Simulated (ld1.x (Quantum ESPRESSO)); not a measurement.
# Pseudopotential generation for Nb: TM, PBEsol

Aim: build the potential from the settings below, then test how well it stands in for the atom: other configurations, scattering, ghost states and the plane-wave cutoff that it needs.

The numbers are computed with ld1.x (Quantum ESPRESSO) 7.5 (PBEsol, scalar-relativistic, spin-unpolarised reference atom).

### Step 1. Settings

Typed settings, in words:

```
element                 : niobium (Nb, Z = 41)
type                    : norm-conserving Troullier–Martins (Kleinman–Bylander form)
frozen core             : [Kr]
valence charge          : 5
reference configuration : 4d4 5s1 5p0
partial waves           : 5s (bound): rc 2.55 bohr; 5p (bound, empty): rc 4.00 bohr; 4d (bound): rc 1.75 bohr
local potential         : all-electron potential smoothed inside 1.30 bohr (lloc = -1)
core correction         : not asked for
```

### Step 2. The generation run

Nb.in

```
 &input
   title='Nb', zed=41., rel=1, dft='PBESOL', iswitch=3,
   config='[Kr] 4d4 5s1 5p0',
   nld=3, rlderiv=4.35, eminld=-2.0, emaxld=5.0, deld=0.02
 /
 &inputp
   pseudotype=2, tm=.true., lloc=-1, rcloc=1.30,
   nlcc=.false.,
   file_pseudopw='Nb.UPF', file_wfcaegen='ae.wfc', file_wfcncgen='nc.wfc', file_beta='beta', file_chi='chi'
 /
3
5S  1  0   1.00   0.00  2.55  2.55  0.0
5P  2  1   0.00   0.00  4.00  4.00  0.0
4D  3  2   4.00   0.00  1.75  1.75  0.0
 &test
   configts(1)='4d4 5s1 5p0'
 /
```

Started as:

```
$ ld1.x < Nb.in > Nb.out
```

Output in Nb.out (without the banner and most projector matrices):

```text
     Program LD1 v.7.5
     --------------------------- All-electron run ----------------------------

     Nb
     scalar relativistic calculation

     atomic number is 41.00
     dft =PBESOL   lsd =0 sic =0 latt =0  beta=0.20 tr2=1.0E-14
     Exchange-correlation= PBESOL
                           (   1   4  10   8   0   0   0)
     mesh =1227 r(mesh) = 100.62774 a.u. xmin = -7.00 dx = 0.01250
     1 Ry =  13.60569312 eV, c = 137.03599908

     n l     nl                  e(Ry)          e(Ha)          e(eV)
     1 0     1S 1( 2.00)     -1381.5176      -690.7588    -18796.5052
     2 0     2S 1( 2.00)      -193.2514       -96.6257     -2629.3197
     2 1     2P 1( 6.00)      -172.5933       -86.2966     -2348.2512
     3 0     3S 1( 2.00)       -32.2234       -16.1117      -438.4211
     3 1     3P 1( 6.00)       -25.4721       -12.7361      -346.5662
     4 0     4S 1( 2.00)        -4.2887        -2.1444       -58.3508
     4 1     4P 1( 6.00)        -2.5351        -1.2676       -34.4920
     3 2     3D 1(10.00)       -14.4272        -7.2136      -196.2919
     4 2     4D 1( 4.00)        -0.2246        -0.1123        -3.0555
     5 0     5S 1( 1.00)        -0.2950        -0.1475        -4.0131
     5 1     5P 1( 0.00)        -0.0798        -0.0399        -1.0851

     final scf error:  8.3E-15 reached in  32 iterations

     Etot =   -7634.997112 Ry,   -3817.498556 Ha, -103879.427706 eV

     Ekin =    7860.604596 Ry,    3930.302298 Ha,  106948.973888 eV
     Encl =  -18398.963081 Ry,   -9199.481541 Ha, -250330.645463 eV
     Eh   =    3136.410774 Ry,    1568.205387 Ha,   42673.042504 eV
     Exc  =    -233.049401 Ry,    -116.524701 Ha,   -3170.798635 eV

     normalization and overlap integrals

     s(1S/1S) =  1.000000  <r> =   0.0361  <r2> =    0.0018  r(max) =   0.0235
     s(2S/2S) =  1.000000  <r> =   0.1581  <r2> =    0.0295  r(max) =   0.1335
     s(2P/2P) =  1.000000  <r> =   0.1378  <r2> =    0.0232  r(max) =   0.1066
     s(3S/3S) =  1.000000  <r> =   0.4436  <r2> =    0.2255  r(max) =   0.3961
     s(3P/3P) =  1.000000  <r> =   0.4461  <r2> =    0.2318  r(max) =   0.3912
     s(4S/4S) =  1.000000  <r> =   1.1589  <r2> =    1.5243  r(max) =   1.0371
     s(4P/4P) =  1.000000  <r> =   1.3033  <r2> =    1.9530  r(max) =   1.1179
     s(3D/3D) =  1.000000  <r> =   0.4331  <r2> =    0.2263  r(max) =   0.3325
     s(4D/4D) =  1.000000  <r> =   2.2144  <r2> =    6.2572  r(max) =   1.5090
     s(5S/5S) =  1.000000  <r> =   3.7020  <r2> =   15.7516  r(max) =   3.0769
     s(5P/5P) =  1.000000  <r> =   5.3977  <r2> =   34.4369  r(max) =   4.2056

     ------------------------ End of All-electron run ------------------------

     --------------------- Generating NC pseudopotential ---------------------

      Generating local potential from pseudized AE potential:
      Matching radius rcloc =   1.3000

      Local pseudo, rcloc= 1.299 Estimated cut-off energy=    14.71 Ry

      Wfc   5S  rcut= 2.551  Using Troullier-Martins method

      Wfc   5P  rcut= 4.001  Using Troullier-Martins method

      Wfc   4D  rcut= 1.753  Using Troullier-Martins method

     ------------------- End of pseudopotential generation -------------------

     [... the all-electron block is printed once more ...]


     Computing logarithmic derivative in   4.33923
     Message from routine run_pseudo:
     Warning: convergence not achieved
     Computing logarithmic derivative in   4.33923
     Computing the partial wave expansion
     R is outside the sphere for l=    0 j= 0.00
     R is outside the sphere for l=    1 j= 0.00
     R is outside the sphere for l=    2 j= 0.00

     ---------------------- Testing the pseudopotential ----------------------

     Nb
     scalar relativistic calculation

     atomic number is 41.00   valence charge is  5.00
     dft =PBESOL   lsd =0 sic =0 latt =0  beta=0.20 tr2=1.0E-14
     mesh =1227 r(mesh) = 100.62774 xmin = -7.00 dx = 0.01250

     n l     nl             e AE (Ry)        e PS (Ry)    De AE-PS (Ry)
     3 2     4D   1( 4.00)       -0.22458       -0.22457       -0.00000
     1 0     5S   1( 1.00)       -0.29496       -0.29496        0.00000
     2 1     5P   1( 0.00)       -0.07976       -0.07976        0.00000

     eps = 5.0E-11  iter =201

     Etot =   -7634.997112 Ry,   -3817.498556 Ha, -103879.427706 eV
     Etotps =    -9.621775 Ry,      -4.810887 Ha,    -130.910914 eV

     Ekin =      12.126142 Ry,       6.063071 Ha,     164.984560 eV
     Encl =     -29.891979 Ry,     -14.945990 Ha,    -406.701099 eV
     Ehrt =       9.204641 Ry,       4.602321 Ha,     125.235523 eV
     Ecxc =      -2.578368 Ry,      -1.289184 Ha,     -35.080485 eV
     Epseu=       1.517790 Ry,       0.758895 Ha,      20.650587 eV

     ---------------------- End of pseudopotential test ----------------------
```

It took 2.6 s on 1 thread of Neoverse-V2, shared host. (Generation and the later configuration tests together.)

Partial waves on a coarse radial grid (AE all-electron, PS pseudo):

| r (bohr) | 4d AE | 4d PS |
| --- | --- | --- |
| 0.200 | -0.2742 | 0.0120 |
| 0.400 | -0.2261 | 0.0846 |
| 0.600 | 0.0747 | 0.2315 |
| 0.800 | 0.3557 | 0.4106 |
| 1.000 | 0.5465 | 0.5624 |
| 1.200 | 0.6507 | 0.6550 |
| 1.400 | 0.6918 | 0.6926 |
| 1.600 | 0.6925 | 0.6925 |
| 1.800 | 0.6696 | 0.6696 |
| 2.000 | 0.6340 | 0.6340 |
| 2.200 | 0.5927 | 0.5927 |
| 2.400 | 0.5497 | 0.5497 |
| 2.600 | 0.5072 | 0.5072 |
| 2.800 | 0.4665 | 0.4665 |
| 3.000 | 0.4280 | 0.4280 |
| 3.200 | 0.3920 | 0.3920 |
| 3.400 | 0.3586 | 0.3586 |
| 3.600 | 0.3276 | 0.3276 |
| 3.800 | 0.2989 | 0.2989 |
| 4.000 | 0.2725 | 0.2725 |
| 4.200 | 0.2482 | 0.2482 |
| 4.400 | 0.2258 | 0.2258 |
| 4.600 | 0.2053 | 0.2053 |
| 4.800 | 0.1865 | 0.1865 |
| 5.000 | 0.1693 | 0.1693 |
| 5.200 | 0.1536 | 0.1536 |

### Step 3. Transferability test

Nb.test.in

```
 &input
   title='Nb', zed=41., rel=1, dft='PBESOL', iswitch=2,
   config='[Kr] 4d4 5s1 5p0'
 /
 &test
   file_pseudo='Nb.UPF', nconf=8,
   configts(1)='4d4 5s1 5p0',
   configts(2)='4d4 5s0 5p0',
   configts(3)='4d3 5s0 5p0',
   configts(4)='4d2 5s0 5p0',
   configts(5)='4d3 5s1 5p0',
   configts(6)='4d4 5s0 5p1',
   configts(7)='4d3 5s1 5p1',
   configts(8)='4d4 5s0.5 5p0'
 /
```

Started as:

```
$ ld1.x < Nb.test.in > Nb.test.out
```

Nb.test.out, the pseudopotential blocks, each with the warnings that came before it:

```text
     Warning: convergence not achieved
     ---------------------- Testing the pseudopotential ----------------------

     Nb
     scalar relativistic calculation

     atomic number is 41.00   valence charge is  5.00
     dft =PBESOL   lsd =0 sic =0 latt =0  beta=0.20 tr2=1.0E-14
     mesh =1227 r(mesh) = 100.62774 xmin = -7.00 dx = 0.01250

     n l     nl             e AE (Ry)        e PS (Ry)    De AE-PS (Ry)
     3 2     4D   1( 4.00)       -0.22458       -0.22457       -0.00000
     1 0     5S   1( 1.00)       -0.29496       -0.29496        0.00000
     2 1     5P   1( 0.00)       -0.07976       -0.07976        0.00000

     eps = 6.1E-12  iter =201

     Etot =   -7634.997112 Ry,   -3817.498556 Ha, -103879.427706 eV
     Etotps =    -9.621775 Ry,      -4.810887 Ha,    -130.910914 eV

     Ekin =      12.126142 Ry,       6.063071 Ha,     164.984560 eV
     Encl =     -29.891979 Ry,     -14.945990 Ha,    -406.701099 eV
     Ehrt =       9.204641 Ry,       4.602321 Ha,     125.235523 eV
     Ecxc =      -2.578368 Ry,      -1.289184 Ha,     -35.080485 eV
     Epseu=       1.517790 Ry,       0.758895 Ha,      20.650587 eV

     ---------------------- End of pseudopotential test ----------------------

     ---------------------- Testing the pseudopotential ----------------------

     Nb
     [...]
     n l     nl             e AE (Ry)        e PS (Ry)    De AE-PS (Ry)
     3 2     4D   1( 4.00)       -0.68389       -0.68177       -0.00212
     1 0     5S   1( 0.00)       -0.69013       -0.68886       -0.00127
     2 1     5P   1( 0.00)       -0.41601       -0.41572       -0.00029

     eps = 3.3E-16  iter =  7

     Etot =   -7634.508194 Ry,   -3817.254097 Ha, -103872.775634 eV
     Etotps =    -9.132863 Ry,      -4.566432 Ha,    -124.258932 eV
     dEtot_ae =       0.488918 Ry
     dEtot_ps =       0.488912 Ry,   Delta E=       0.000007 Ry

     [...]
     ---------------------- End of pseudopotential test ----------------------

     Warning: n=1, l=0 expected 0 nodes, found 1
     Warning: n=2, l=1 expected 0 nodes, found 1
     ---------------------- Testing the pseudopotential ----------------------

     Nb
     [...]
     n l     nl             e AE (Ry)        e PS (Ry)    De AE-PS (Ry)
     3 2     4D   1( 3.00)       -1.40228       -1.40182       -0.00046
     1 0     5S   1( 0.00)       -1.23580       -1.33444        0.09864  !
     2 1     5P   1( 0.00)       -0.88659       -0.88659        0.00000

     eps = 9.2E-16  iter =  7

     Etot =   -7633.477140 Ry,   -3816.738570 Ha, -103858.747435 eV
     Etotps =    -8.103465 Ry,      -4.051733 Ha,    -110.253258 eV
     dEtot_ae =       1.519972 Ry
     dEtot_ps =       1.518310 Ry,   Delta E=       0.001662 Ry

     [...]
     ---------------------- End of pseudopotential test ----------------------

     ---------------------- Testing the pseudopotential ----------------------

     Nb
     [...]
     n l     nl             e AE (Ry)        e PS (Ry)    De AE-PS (Ry)
     3 2     4D   1( 2.00)       -2.24627       -2.24675        0.00048
     1 0     5S   1( 0.00)       -1.86517       -2.30423        0.43906  !
     2 1     5P   1( 0.00)       -1.44550       -1.44550        0.00000

     eps = 2.8E-15  iter =  7

     Etot =   -7631.661960 Ry,   -3815.830980 Ha, -103834.050648 eV
     Etotps =    -6.287589 Ry,      -3.143794 Ha,     -85.547003 eV
     dEtot_ae =       3.335152 Ry
     dEtot_ps =       3.334186 Ry,   Delta E=       0.000966 Ry

     [...]
     ---------------------- End of pseudopotential test ----------------------

     Warning: convergence not achieved
     ---------------------- Testing the pseudopotential ----------------------

     Nb
     [...]
     n l     nl             e AE (Ry)        e PS (Ry)    De AE-PS (Ry)
     3 2     4D   1( 3.00)       -0.83966       -0.83900       -0.00066
     1 0     5S   1( 1.00)       -0.77431       -0.77329       -0.00102
     2 1     5P   1( 0.00)       -0.47711       -0.58439        0.10728  !

     eps = 9.9E-11  iter =201

     Etot =   -7634.479805 Ry,   -3817.239903 Ha, -103872.389382 eV
     Etotps =    -9.104590 Ry,      -4.552295 Ha,    -123.874259 eV
     dEtot_ae =       0.517307 Ry
     dEtot_ps =       0.517185 Ry,   Delta E=       0.000123 Ry

     [...]
     ---------------------- End of pseudopotential test ----------------------

     ---------------------- Testing the pseudopotential ----------------------

     Nb
     [...]
     n l     nl             e AE (Ry)        e PS (Ry)    De AE-PS (Ry)
     3 2     4D   1( 4.00)       -0.30796       -0.30795       -0.00001
     1 0     5S   1( 0.00)       -0.35414       -0.35372       -0.00042
     2 1     5P   1( 1.00)       -0.12940       -0.12935       -0.00005

     eps = 5.9E-16  iter = 10

     Etot =   -7634.777092 Ry,   -3817.388546 Ha, -103876.434171 eV
     Etotps =    -9.401867 Ry,      -4.700933 Ha,    -127.918916 eV
     dEtot_ae =       0.220021 Ry
     dEtot_ps =       0.219908 Ry,   Delta E=       0.000113 Ry

     [...]
     ---------------------- End of pseudopotential test ----------------------

     Warning: convergence not achieved
     ---------------------- Testing the pseudopotential ----------------------

     Nb
     [...]
     n l     nl             e AE (Ry)        e PS (Ry)    De AE-PS (Ry)
     3 2     4D   1( 3.00)       -0.42647       -0.83900        0.41252  !
     1 0     5S   1( 1.00)       -0.40414       -0.77329        0.36915  !
     2 1     5P   1( 1.00)       -0.15294       -0.15294        0.00000

     eps = 9.7E-10  iter =201

     Etot =   -7634.790504 Ry,   -3817.395252 Ha, -103876.616654 eV
     Etotps =    -9.257528 Ry,      -4.628764 Ha,    -125.955084 eV
     dEtot_ae =       0.206609 Ry
     dEtot_ps =       0.364247 Ry,   Delta E=      -0.157638 Ry

     [...]
     ---------------------- End of pseudopotential test ----------------------

     Warning: convergence not achieved
     ---------------------- Testing the pseudopotential ----------------------

     Nb
     [...]
     n l     nl             e AE (Ry)        e PS (Ry)    De AE-PS (Ry)
     3 2     4D   1( 4.00)       -0.44451       -0.44387       -0.00065
     1 0     5S   1( 0.50)       -0.48729       -0.48743        0.00013
     2 1     5P   1( 0.00)       -0.24146       -0.24183        0.00037

     eps = 2.4E-11  iter =201

     Etot =   -7634.802119 Ry,   -3817.401059 Ha, -103876.774681 eV
     Etotps =    -9.426677 Ry,      -4.713338 Ha,    -128.256471 eV
     dEtot_ae =       0.194994 Ry
     dEtot_ps =       0.195098 Ry,   Delta E=      -0.000104 Ry

     [...]
     ---------------------- End of pseudopotential test ----------------------
```

1 test gave no usable energy difference (4d3 5s1 5p1).

Energies count from the reference configuration 4d4 5s1 5p0; the error is all-electron less pseudo. A star marks tests that logged a warning.

| valence configuration | charge | ΔE all-electron (eV) | error AE − PS (meV) |
| --- | --- | --- | --- |
| 4d4 5s0 5p0 | +1 | 6.652 | +0.1 |
| 4d3 5s0 5p0 * | +2 | 20.680 | +23 |
| 4d2 5s0 5p0 | +3 | 45.377 | +13 |
| 4d3 5s1 5p0 * | +1 | 7.038 | +1.7 |
| 4d4 5s0 5p1 | 0 | 2.994 | +1.5 |
| 4d4 5s0.5 5p0 * | +0.5 | 2.653 | -1.4 |

### Step 4. Scattering by logarithmic derivatives

Taken from the files of the generation run. The phase is arctan(r·u′/u) with u = r·R, unwrapped, with energies in Ry. A pole is an energy at which the radial function vanishes at the test radius. The pseudo phase is shifted by a multiple of π to meet the all-electron one at the reference energy. Levels narrower than the energy grid can be missing from the poles. The last column is the largest difference on the grid between −1 and +1 Ry.

```tsv
channel	radius (bohr)	reference (Ry)	poles AE	poles PS	window around the reference with phases within 0.05 rad (Ry)	largest difference near zero (rad)
s	4.34	-0.29	0.10, 2.90	0.09, 1.16, 3.52	below 0.5	1.414
p	4.34	-0.08	0.63, 3.59	0.60, 2.56	below 1.1	0.026
d	4.34	-0.22	-0.15, 1.72, 4.91	-0.15, 1.72, 4.86	below 3.0	0.004
```

Phases (rad) along the scan:

| E (Ry) | s AE | s PS | d AE | d PS |
| --- | --- | --- | --- | --- |
| -2.00 | 1.388 | 1.388 | 1.408 | 1.408 |
| -1.52 | 1.351 | 1.350 | 1.383 | 1.383 |
| -1.04 | 1.270 | 1.269 | 1.342 | 1.342 |
| -0.56 | 0.862 | 0.859 | 1.233 | 1.233 |
| -0.08 | -1.439 | -1.442 | -1.713 | -1.713 |
| 0.40 | -1.696 | -1.721 | -2.193 | -2.194 |
| 0.88 | -1.927 | -3.341 | -4.183 | -4.186 |
| 1.36 | -3.419 | -4.866 | -4.613 | -4.614 |
| 1.84 | -4.471 | -6.058 | -4.737 | -4.738 |
| 2.32 | -4.630 | -7.602 | -4.839 | -4.841 |
| 2.80 | -4.700 | -7.763 | -5.067 | -5.081 |
| 3.28 | -4.752 | -7.830 | -7.066 | -7.136 |
| 3.76 | -4.810 | -7.876 | -7.675 | -7.683 |
| 4.24 | -4.913 | -7.922 | -7.784 | -7.788 |
| 4.72 | -5.384 | -7.988 | -7.838 | -7.841 |

### Step 5. Cutoff and ghost test in a Bessel basis

This step uses the generator's waves and projectors in a separate script. Basis: spherical Bessel functions vanishing at 20 bohr, q² up to the cutoff; potential fixed at the reference.

All-electron valence levels (Ry): 5s -0.2950, 5p -0.0798, 4d -0.2246. The lowest levels of each channel (Ry) by cutoff; the last column sums, over occupied levels, occupation times the distance from the level at 400 Ry. A positive value at high cutoff is not a bound level.

| cutoff (Ry) | s #1 | s #2 | p #1 | p #2 | d #1 | f #1 | Σ f·Δε (mRy) |
| --- | --- | --- | --- | --- | --- | --- | --- |
| 8 | -5.5968 | -0.2919 | -0.0938 | -0.0766 | -0.0135 | 0.1032 | 847.3 |
| 10 | -7.0069 | -0.2937 | -0.8355 | -0.0797 | -0.0485 | 0.1032 | 705.8 |
| 15 | -8.9687 | -0.2947 | -2.4607 | -0.0797 | -0.1263 | 0.1032 | 393.4 |
| 18 | -9.8360 | -0.2947 | -2.9556 | -0.0797 | -0.1719 | 0.1032 | 210.9 |
| 21 | -10.2287 | -0.2948 | -3.3659 | -0.0797 | -0.1927 | 0.1032 | 127.6 |
| 30 | -10.8327 | -0.2949 | -4.1489 | -0.0797 | -0.2180 | 0.1032 | 26.3 |
| 35 | -11.0292 | -0.2949 | -4.3443 | -0.0797 | -0.2226 | 0.1032 | 7.8 |
| 40 | -11.1422 | -0.2949 | -4.4272 | -0.0797 | -0.2241 | 0.1032 | 1.8 |
| 45 | -11.1848 | -0.2949 | -4.5037 | -0.0797 | -0.2244 | 0.1032 | 0.6 |
| 50 | -11.2188 | -0.2949 | -4.5331 | -0.0797 | -0.2245 | 0.1032 | 0.2 |
| 55 | -11.2299 | -0.2949 | -4.5514 | -0.0797 | -0.2245 | 0.1032 | 0.2 |
| 400 | -11.2452 | -0.2950 | -4.5775 | -0.0797 | -0.2246 | 0.1032 | 0.0 |

The sum stays within 10 mRy from 35 Ry and within 1 mRy from 45 Ry. The sum leaves out empty levels, which can need more. Ghost test: ghost states, bound below the all-electron valence or empty levels of the same l: s at -153.0 eV, p at -62.3 eV.

### Step 6. What came out

```
                                                quantity                                                                       value
               cutoffs for 10 and 1 mRy, occupied levels                                                             35 Ry and 45 Ry
                                            bound ghosts                                             s at -153.00 eV, p at -62.28 eV
                            largest test error (AE − PS)  +23 meV, for 4d3 5s0 5p0 (one of 5 tests with a warning) (1 test unsolved)
largest phase difference near zero energy, channels read                                                                   1.414 rad
```

A bound ghost (s, p) makes it unfit for use: electrons can fall into a state that the atom doesn't have. The worst unpolarised test, 4d3 5s0 5p0, is off by 23 meV on 20.7 eV; by total energies transferability rates as good where solved. Atomic tests can pass in spite of a ghost, since they solve only for the levels asked. Of the tests 1 gave no usable energy difference, which is a warning in itself. The potential is soft on the atom at that tolerance: the looser tolerance needs 35 Ry. The slowest occupied level is 4d: taken alone it needs 40 Ry to come within 1 mRy, against 12 Ry for 5s. Near zero energy the largest phase difference among the channels read is 1.41 rad, in the s channel. The pseudo curves have a pole with no partner nearby in the atom's: s at 1.16 Ry. At positive energy that is a spurious or a displaced resonance. All of this concerns the isolated atom, not yet a solid.
